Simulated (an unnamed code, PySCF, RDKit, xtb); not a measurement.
# CH6BFN+: a search for the lowest isomer, part 3 of 3

Only the formula CH6BFN+ is given (charge +1). Aim: find the structure of lowest free energy at 298.15 K, then its properties.

xtb, the unnamed code and PySCF; isolated molecules. Earlier steps stand in the parts before.

### 10 c187a at CCSD(T)/def2-TZVP

File input.yaml:

```yaml
crystal:
  periodic: [false, false, false]
  atoms:
    - {symbol: C, position_ang: [1.939346, 1.338063, -0.731112]}
    - {symbol: B, position_ang: [0.095796, 0.470250, 0.763416]}
    - {symbol: F, position_ang: [-0.415008, -0.652920, 0.388106]}
    - {symbol: N, position_ang: [0.459790, 1.429531, -0.391749]}
    - {symbol: H, position_ang: [2.521295, 1.586474, 0.165620]}
    - {symbol: H, position_ang: [2.161364, 2.049788, -1.535806]}
    - {symbol: H, position_ang: [0.235861, 2.400541, -0.129131]}
    - {symbol: H, position_ang: [-0.100161, 1.210152, -1.229628]}
    - {symbol: H, position_ang: [0.329431, 0.792581, 1.887713]}
    - {symbol: H, position_ang: [2.159611, 0.314550, -1.060035]}
basis:
  gaussian:
    orbitals: def2-TZVP
correlation:
  method: ccsd_t
  frozen_orbitals: {B: 1, "N": 1, C: 1, H: 0, F: 1}
total_charge: 1
```

Run with:

```bash
$ dft run input.yaml --threads 2 --pin off --max-ram 4350MiB --events-out events.jsonl --progress --plain --runs-dir runs
```

Log, cut to the lines that bear on the results:

```text
Warning: RAYON_NUM_THREADS=2 ignored (pool sized by the plan → 2); use --threads N
Functional definition: HF
  name "HF"
[...]
1105 factors; integrals over basis functions are off by at most 1.2e-3 eV
[...]
mean field -5982.78496016 eV, -219.8632920086 hartree, gradient 2.8e-6 eV, S^2 0.000000; 0 other end points of the search recorded, 0 dependent functions left out
4 core orbitals not correlated: weight in the atoms' cores, before any rotation towards them, 1.000 or more for the frozen orbitals, at most 0.000 for the correlated occupied ones
reference -5982.78496016 eV, -219.8632920086 hartree; 12, 12 occupied and 144, 144 virtual orbitals, 1105 factors
second order -19.39549113 eV of doubles, -0.00000000 eV of singles
cycle   1  -19.80234542 eV  change   -4.1e-1 eV  update   8.8e-2
[...]
cycle   9  -20.33341526 eV  change   -9.1e-6 eV  update   1.4e-5
perturbative correction -0.65585011 eV, -0.0241020471 hartree
Total energy: -6003.77422554 eV, -220.6346332841 hartree
```

Run time: 32 s. Hardware: 2 threads of Arm Neoverse V1, shared host; peak memory 1.4 GiB.

### 11 The ranking

Energies in kcal/mol from c750a; G adds the thermal terms to the CCSD(T)/def2-TZVP energy. The columns left of the relaxed level are at the tight-binding geometries.

| label | SMILES | spin | GFN2-xTB | HF/STO-3G | r2SCAN-D4/def2-SVP | B3LYP-D3(BJ)/def2-SVP | HF/def2-TZVP | MP2/def2-TZVP | CCSD(T)/def2-TZVP | G | share at equilibrium | T1 |
| --- | --- | --- | --- | --- | --- | --- | --- | --- | --- | --- | --- | --- |
| c750a | CB([NH3+])F | singlet | 0.0 | 0.0 | 0.0 | 0.0 | 0.0 | 0.0 | 0.0 | 0.0 | 100.0 % | 0.011 |
| c187a | C[NH2+]BF | singlet | 2.8 | 12.2 | 23.0 | 20.0 | 17.1 | 20.0 | 19.1 | 20.8 | < 0.1 % | 0.011 |

Lowest found: c750a, `CB([NH3+])F`, a singlet of point group C1. Bond lengths: C1–B2 1.532 Å, B2–F3 1.300 Å, B2–N4 1.577 Å, C1–H5 1.099 Å, C1–H6 1.106 Å, C1–H7 1.107 Å, N4–H8 1.032 Å, N4–H9 1.032 Å, N4–H10 1.031 Å. Some angles: C1–B2–F3 127.5°, C1–B2–N4 121.4°, F3–B2–N4 111.1°, B2–C1–H5 116.0°, B2–C1–H6 109.2°, B2–C1–H7 108.6°, B2–N4–H8 111.0°, B2–N4–H9 111.2°, B2–N4–H10 112.6°, H5–C1–H6 109.0°.

```xyz
10

C    -0.8812    0.0244    1.3347
B     0.6382    0.2126    1.2697
F     1.5502   -0.7137    1.2710
N     1.2863    1.6487    1.1946
H    -1.4830    0.9418    1.2744
H    -1.1960   -0.6667    0.5311
H    -1.1324   -0.5024    2.2752
H     0.9779    2.1493    0.3462
H     0.9891    2.2347    1.9904
H     2.3173    1.6190    1.1875
```

### 12 Density, orbitals and dipole (PBE0/def2-TZVPD)

File input.yaml:

```yaml
crystal:
  periodic: [false, false, false]
  atoms:
    - {symbol: C, position_ang: [-0.881209, 0.024399, 1.334725]}
    - {symbol: B, position_ang: [0.638240, 0.212574, 1.269654]}
    - {symbol: F, position_ang: [1.550229, -0.713681, 1.270992]}
    - {symbol: N, position_ang: [1.286341, 1.648683, 1.194629]}
    - {symbol: H, position_ang: [-1.483018, 0.941800, 1.274431]}
    - {symbol: H, position_ang: [-1.196009, -0.666690, 0.531139]}
    - {symbol: H, position_ang: [-1.132418, -0.502423, 2.275207]}
    - {symbol: H, position_ang: [0.977921, 2.149342, 0.346218]}
    - {symbol: H, position_ang: [0.989118, 2.234665, 1.990428]}
    - {symbol: H, position_ang: [2.317303, 1.619008, 1.187496]}
basis:
  gaussian:
    orbitals: def2-TZVPD
total_charge: 1
magnetization:
  spin_polarized: false
hamiltonian:
  xc: {name: PBE0}
output: {forces: true, orbitals: {seedname: orbitals}}
```

Run with:

```bash
$ dft run input.yaml --threads 2 --pin off --max-ram 4350MiB --events-out events.jsonl --progress --plain --runs-dir runs
```

Log, cut to the lines that bear on the results:

```text
Warning: RAYON_NUM_THREADS=2 ignored (pool sized by the plan → 2); use --threads N
Functional definition: PBE0
  name "PBE0"
[...]
1021 factors; their error is unknown
[...]
mean field -6009.53804401 eV, -220.8464497063 hartree, gradient 6.1e-6 eV, S^2 0.000000; 0 other end points of the search recorded, 0 dependent functions left out
[...]
reference -6009.53807693 eV, -220.8464509160 hartree; 16, 16 occupied and 189, 189 virtual orbitals, 1021 factors
[...]
Atom 5 at    -1.196009    -0.666690     0.531139 Å, force     0.076513     0.191798     0.210240 eV/Å
Atom 6 at    -1.132418    -0.502423     2.275207 Å, force     0.057089     0.147896    -0.243928 eV/Å
Atom 7 at     0.977921     2.149342     0.346218 Å, force     0.099531    -0.149011     0.266989 eV/Å
Atom 8 at     0.989118     2.234665     1.990428 Å, force     0.094977    -0.177990    -0.251330 eV/Å
Atom 9 at     2.317303     1.619008     1.187496 Å, force    -0.324653    -0.005619     0.003005 eV/Å
Dipole moment:     0.130665     1.084380    -0.043052 e Å
```

Run time: 4.5 s. Hardware: 2 threads of Arm Neoverse V1, shared host.

### 13 Frequencies after a tight-binding relaxation (GFN2-xTB)

File start.xyz:

```xyz
10
c750a
C     -0.881209     0.024399     1.334725
B      0.638240     0.212574     1.269654
F      1.550229    -0.713681     1.270992
N      1.286341     1.648683     1.194629
H     -1.483018     0.941800     1.274431
H     -1.196009    -0.666690     0.531139
H     -1.132418    -0.502423     2.275207
H      0.977921     2.149342     0.346218
H      0.989118     2.234665     1.990428
H      2.317303     1.619008     1.187496
```

Run with:

```bash
$ xtb start.xyz --gfn 2 --ohess tight --chrg 1
```

Log, cut to the lines that bear on the results:

```text
[...]
         ::                     SUMMARY                     ::
         :::::::::::::::::::::::::::::::::::::::::::::::::::::
         :: total energy             -13.704004326966 Eh    ::
         :: gradient norm              0.000200932813 Eh/a0 ::
         :: HOMO-LUMO gap              5.528835270440 eV    ::
         ::.................................................::
         :: SCC energy               -13.845574700260 Eh    ::
         :: -> isotropic ES            0.142835650194 Eh    ::
         :: -> anisotropic ES         -0.009104636115 Eh    ::
         :: -> anisotropic XC          0.003168526145 Eh    ::
         :: -> dispersion             -0.002786686205 Eh    ::
         :: repulsion energy           0.141570373293 Eh    ::
         :: add. restraining           0.000000000000 Eh    ::
         :: total charge               1.000000000000 e     ::
         :::::::::::::::::::::::::::::::::::::::::::::::::::::
[...]
          | TOTAL ENERGY              -13.704004326966 Eh   |
          | TOTAL ENTHALPY            -13.617657625572 Eh   |
          | TOTAL FREE ENERGY         -13.654335792860 Eh   |
          | GRADIENT NORM               0.000200935925 Eh/α |
[...]
```

### 14 Electronic excitations (TD-PBE0/def2-SVPD)

An in-house driver calls PySCF's response routines at TD-PBE0/def2-SVPD; it has no typed input.

Log:

```text
coarse grid: 8040 points
cycle   1  E = -220.5298259441  dE =  5.192e-01  |g| = 4.845e-01  |ddm| = 4.283e+00
cycle   2  E = -220.4999572437  dE =  2.987e-02  |g| = 6.812e-01  |ddm| = 1.267e+00
cycle   3  E = -220.5811248409  dE = -8.117e-02  |g| = 7.815e-02  |ddm| = 6.243e-01
cycle   4  E = -220.5821433399  dE = -1.018e-03  |g| = 2.765e-02  |ddm| = 1.044e-01
cycle   5  E = -220.5823236429  dE = -1.803e-04  |g| = 2.947e-03  |ddm| = 3.342e-02
cycle   6  E = -220.5823253379  dE = -1.695e-06  |g| = 9.000e-04  |ddm| = 4.183e-03
final grid: 77248 points
cycle   7  E = -220.6031141247  dE = -3.978e-05  |g| = 5.985e-03  |ddm| = 5.877e-02
cycle   8  E = -220.6031124776  dE =  1.647e-06  |g| = 6.681e-03  |ddm| = 1.182e-02
cycle   9  E = -220.6031225053  dE = -1.003e-05  |g| = 5.546e-04  |ddm| = 5.951e-03
cycle  10  E = -220.6031225559  dE = -5.054e-08  |g| = 1.768e-04  |ddm| = 6.601e-04
cycle  11  E = -220.6031225605  dE = -4.601e-09  |g| = 4.532e-05  |ddm| = 1.665e-04
cycle  12  E = -220.6031225609  dE = -4.498e-10  |g| = 9.139e-06  |ddm| = 5.515e-05
converged SCF energy = -220.6031225609

Static polarisability (au): isotropic 32.071, principal 27.548 32.034 36.631

Singlet excitations
state   eV       nm        f      main configurations
  1   7.6279    162.5   0.01105   H->L 0.96
  2   8.5239    145.5   0.00272   H-2->L 0.94
  3   8.9729    138.2   0.14148   H-1->L 0.94
  4   9.1764    135.1   0.06146   H->L+1 0.99
  5   9.8858    125.4   0.01599   H-1->L+1 0.98
  6   9.9380    124.8   0.02648   H-2->L+1 0.98
  7  10.1552    122.1   0.00976   H-3->L 0.97
  8  11.0215    112.5   0.00584   H->L+2 0.99

Triplet excitations (Tamm-Dancoff, eV): 6.8189 7.9174 8.3042
```

The roots found:

| excited state | energy (eV) | strength |
| --- | --- | --- |
| 1 | 7.628 | 0.0111 |
| 2 | 8.524 | 0.0027 |
| 3 | 8.973 | 0.1415 |
| 4 | 9.176 | 0.0615 |
| 5 | 9.886 | 0.0160 |
| 6 | 9.938 | 0.0265 |
| 7 | 10.155 | 0.0098 |
| 8 | 11.021 | 0.0058 |

### 15 NMR shieldings (GIAO PBE0/pcSseg-1)

An in-house driver calls PySCF's response routines at GIAO PBE0/pcSseg-1; it has no typed input.

Log:

```text
coarse grid: 8040 points
cycle   1  E = -220.6563472145  dE =  5.486e-01  |g| = 5.120e-01  |ddm| = 2.475e+00
cycle   2  E = -220.6227668687  dE =  3.358e-02  |g| = 7.345e-01  |ddm| = 7.216e-01
cycle   3  E = -220.7096917765  dE = -8.692e-02  |g| = 7.980e-02  |ddm| = 3.979e-01
cycle   4  E = -220.7107173390  dE = -1.026e-03  |g| = 2.867e-02  |ddm| = 6.221e-02
cycle   5  E = -220.7109025585  dE = -1.852e-04  |g| = 2.830e-03  |ddm| = 1.874e-02
cycle   6  E = -220.7109040120  dE = -1.453e-06  |g| = 8.859e-04  |ddm| = 2.114e-03
final grid: 77248 points
cycle   7  E = -220.7313177199  dE = -4.556e-05  |g| = 6.263e-03  |ddm| = 1.525e-02
cycle   8  E = -220.7313161094  dE =  1.611e-06  |g| = 6.944e-03  |ddm| = 7.473e-03
cycle   9  E = -220.7313264758  dE = -1.037e-05  |g| = 4.911e-04  |ddm| = 3.863e-03
cycle  10  E = -220.7313265115  dE = -3.576e-08  |g| = 2.026e-04  |ddm| = 3.663e-04
cycle  11  E = -220.7313265174  dE = -5.882e-09  |g| = 5.176e-05  |ddm| = 1.089e-04
cycle  12  E = -220.7313265179  dE = -5.242e-10  |g| = 9.894e-06  |ddm| = 3.384e-05
converged SCF energy = -220.7313265179

GIAO shielding tensors (ppm)
atom      isotropic    diamagn.    paramagn.     s11        s22        s33       span
  0 C      183.239     256.892     -73.653    165.237    188.743    195.737     30.500
  1 B       57.439     193.747    -136.308     -2.606     79.249     95.674     98.280
  2 F      175.246     466.528    -291.282    -15.559    136.817    404.479    420.038
  3 N      205.604     318.294    -112.690    186.431    198.067    232.313     45.882
  4 H       30.036      30.600      -0.564     25.889     28.489     35.730      9.842
  5 H       29.310      31.035      -1.725     25.178     26.263     36.487     11.309
  6 H       29.369      26.907       2.462     25.329     26.223     36.554     11.225
  7 H       26.742      29.781      -3.040     21.593     22.960     35.672     14.079
  8 H       26.724      24.420       2.304     21.541     23.039     35.593     14.052
  9 H       26.681      25.524       1.157     20.902     22.729     36.413     15.511
```

Isotropic shieldings, averaged over atoms that the bond graph makes equivalent (absolute, not shifts):

| atoms | shielding (ppm) |
| --- | --- |
| C1 | 183.2 |
| B2 | 57.4 |
| F3 | 175.2 |
| N4 | 205.6 |
| H5, H6, H7 | 29.57 |
| H8, H9, H10 | 26.72 |

### 16 One electron fewer at the same geometry (PBE0/def2-TZVPD)

Changes to input.yaml since step 12:

```diff
@@ -6,3 +6,3 @@
     - {symbol: F, position_ang: [1.550229, -0.713681, 1.270992]}
-    - {symbol: N, position_ang: [1.286341, 1.648683, 1.194629]}
+    - {symbol: "N", position_ang: [1.286341, 1.648683, 1.194629]}
     - {symbol: H, position_ang: [-1.483018, 0.941800, 1.274431]}
@@ -16,7 +16,7 @@
     orbitals: def2-TZVPD
-total_charge: 1
+total_charge: 2
 magnetization:
-  spin_polarized: false
+  spin_polarized: true
+  initial_magnetization: 1
 hamiltonian:
   xc: {name: PBE0}
-output: {forces: true, orbitals: {seedname: orbitals}}
```

Run with:

```bash
$ dft run input.yaml --threads 2 --pin off --max-ram 4350MiB --events-out events.jsonl --progress --plain --runs-dir runs
```

Log, cut to the lines that bear on the results:

```text
Warning: RAYON_NUM_THREADS=2 ignored (pool sized by the plan → 2); use --threads N
[... 2 set-up lines as earlier in the session ...]
[...]
1021 factors; their error is unknown
[...]
mean field -5991.43238510 eV, -220.1810790138 hartree, gradient 9.9e-6 eV, S^2 0.754088; 4 other end points of the search recorded, 0 dependent functions left out
reference -5991.43241401 eV, -220.1810800761 hartree; 16, 15 occupied and 189, 190 virtual orbitals, 1021 factors
Total energy: -5991.43241401 eV, -220.1810800761 hartree
```

Wall time 12 s (2 threads of Arm Neoverse V1, shared host).

Difference from the parent: 18.11 eV.

### 17 One electron more at the same geometry (PBE0/def2-TZVPD)

Changes to input.yaml since step 16:

```diff
@@ -16,3 +16,2 @@
     orbitals: def2-TZVPD
-total_charge: 2
 magnetization:
@@ -21,2 +20,4 @@
 hamiltonian:
-  xc: {name: PBE0}
+  xc: pbe0
+scf:
+  lower_state_search: off
```

Run with:

```bash
$ dft run input.yaml --threads 2 --pin off --max-ram 4350MiB --events-out events.jsonl --progress --plain --runs-dir runs
```

Log, cut to the lines that bear on the results:

```text
Warning: RAYON_NUM_THREADS=2 ignored (pool sized by the plan → 2); use --threads N
[... 2 set-up lines as earlier in the session ...]
[...]
1021 factors; their error is unknown
[...]
mean field -6013.59226172 eV, -220.9954394588 hartree, gradient 3.8e-6 eV, S^2 0.751973; 0 other end points of the search recorded, 0 dependent functions left out
reference -6013.59231182 eV, -220.9954412999 hartree; 17, 16 occupied and 188, 189 virtual orbitals, 1021 factors
Total energy: -6013.59231182 eV, -220.9954412999 hartree
Checks for a lower state left out: stability, starts, cluster_reference, orbital_swaps, neighbouring_geometries, increment
```

It took 6.6 s on 2 threads of Arm Neoverse V1, shared host.

Parent less the species with the added electron: 4.05 eV.

### 18 The triplet at the same geometry (PBE0/def2-TZVPD)

Changes to input.yaml since step 17:

```diff
@@ -6,3 +6,3 @@
     - {symbol: F, position_ang: [1.550229, -0.713681, 1.270992]}
-    - {symbol: "N", position_ang: [1.286341, 1.648683, 1.194629]}
+    - {symbol: N, position_ang: [1.286341, 1.648683, 1.194629]}
     - {symbol: H, position_ang: [-1.483018, 0.941800, 1.274431]}
@@ -14,10 +14,5 @@
 basis:
-  gaussian:
-    orbitals: def2-TZVPD
-magnetization:
-  spin_polarized: true
-  initial_magnetization: 1
-hamiltonian:
-  xc: pbe0
-scf:
-  lower_state_search: off
+  gaussian: {orbitals: def2-TZVPD}
+total_charge: 1
+hamiltonian: {xc: {name: PBE0}}
+magnetization: {spin_polarized: true, initial_magnetization: 2}
```

Run with:

```bash
$ dft run input.yaml --threads 2 --pin off --max-ram 4350MiB --events-out events.jsonl --progress --plain --runs-dir runs
```

Log, cut to the lines that bear on the results:

```text
Warning: RAYON_NUM_THREADS=2 ignored (pool sized by the plan → 2); use --threads N
[... 2 set-up lines as earlier in the session ...]
[...]
1021 factors; their error is unknown
[...]
mean field -6002.62199237 eV, -220.5922894962 hartree, gradient 4.9e-5 eV, S^2 2.005039; 2 other end points of the search recorded, 0 dependent functions left out
reference -6002.62202945 eV, -220.5922908588 hartree; 17, 15 occupied and 188, 190 virtual orbitals, 1021 factors
Total energy: -6002.62202945 eV, -220.5922908588 hartree
```

Wall time 7.8 s (2 threads of Arm Neoverse V1, shared host).

It lies 6.92 eV above the singlet.

### 19 Stability of the closed-shell solution (PBE0/def2-SVP)

File run.py:

```python
from pyscf import gto, dft

molecule = gto.Mole()
molecule.atom = '''
C       -0.881209       0.024399       1.334725
B        0.638240       0.212574       1.269654
F        1.550229      -0.713681       1.270992
N        1.286341       1.648683       1.194629
H       -1.483018       0.941800       1.274431
H       -1.196009      -0.666690       0.531139
H       -1.132418      -0.502423       2.275207
H        0.977921       2.149342       0.346218
H        0.989118       2.234665       1.990428
H        2.317303       1.619008       1.187496
'''
molecule.max_memory = 3100
molecule.charge = 1
molecule.spin = 0
molecule.basis = 'def2-svp'
molecule.verbose = 3
molecule.build()

calc0 = dft.RKS(molecule, xc='pbe0')
calc0 = calc0.density_fit(auxbasis='def2-universal-jkfit')
calc0.max_cycle = 100
calc0.grids.level = 3
calc0.kernel()
if not calc0.converged:
    calc0 = calc0.newton().run(calc0.mo_coeff, calc0.mo_occ)

e_tot = calc0.e_tot
print('Final energy', e_tot)
mo_i, mo_e, stable_i, stable_e = calc0.stability(internal=True, external=True, return_status=True)
print('stable: internal', stable_i, 'external', stable_e)
```

Run with:

```bash
$ OMP_NUM_THREADS=2 python run.py
```

Log:

```text
converged SCF energy = -220.593203381083
Final energy -220.59320338108262
<class 'pyscf.df.df_jk.DFRKS'> wavefunction is stable in the internal stability analysis
<class 'pyscf.df.df_jk.DFRKS'> wavefunction is stable in the real -> complex stability analysis
<class 'pyscf.df.df_jk.DFRKS'> wavefunction is stable in the RHF/RKS -> UHF/UKS stability analysis
stable: internal True external True
```

### 20 What came out

What follows sums up all 3 parts.

```
                                                        quantity                                                                    value
                                          lowest structure found                                                 CB([NH3+])F, singlet, C1
                                                   next finalist                            C[NH2+]BF, singlet, 20.8 kcal/mol higher in G
                       share at equilibrium, among the finalists                                                                  100.0 %
                                                          funnel  23 starts, 17 minima at GFN2-xTB, 9 screening runs, 3 relaxed, 2 ranked
harmonic wavenumbers, lowest and highest (B3LYP-D3(BJ)/def2-SVP)                                                         14 and 3470 cm⁻¹
                             rotational constants, same geometry                                              0.2958, 0.2436, 0.1401 cm⁻¹
                                   HOMO energy (PBE0/def2-TZVPD)                                                                -15.56 eV
                                   LUMO energy (PBE0/def2-TZVPD)                                                                 -6.02 eV
                                 HOMO–LUMO gap (PBE0/def2-TZVPD)                                                                  9.55 eV
                           lowest excitation (TD-PBE0/def2-SVPD)                                                      7.63 eV (f = 0.011)
                    strongest of the states computed, same level                                                      8.97 eV (f = 0.141)
             lowest triplet excitation, same level, Tamm-Dancoff                                                                  6.82 eV
                                      vertical ionisation energy                                                                 18.11 eV
                  vertical recombination energy (electron added)                                                                  4.05 eV
                                   vertical triplet less singlet                                                                 +6.92 eV
```

What this shows: The lowest structure found is `CB([NH3+])F`. Among the finalists first place is clear (20.8 kcal/mol); structures outside the list aren't covered. GFN2-xTB, HF/STO-3G, r2SCAN-D4/def2-SVP, B3LYP-D3(BJ)/def2-SVP, HF/def2-TZVP and MP2/def2-TZVP already put its bonding pattern lowest among the structures in one piece. The search is not exhaustive (a finite list of starts, one conformer a finalist), so a lower isomer can't be ruled out. Patterns outside the rules of the enumeration were met only by chance.
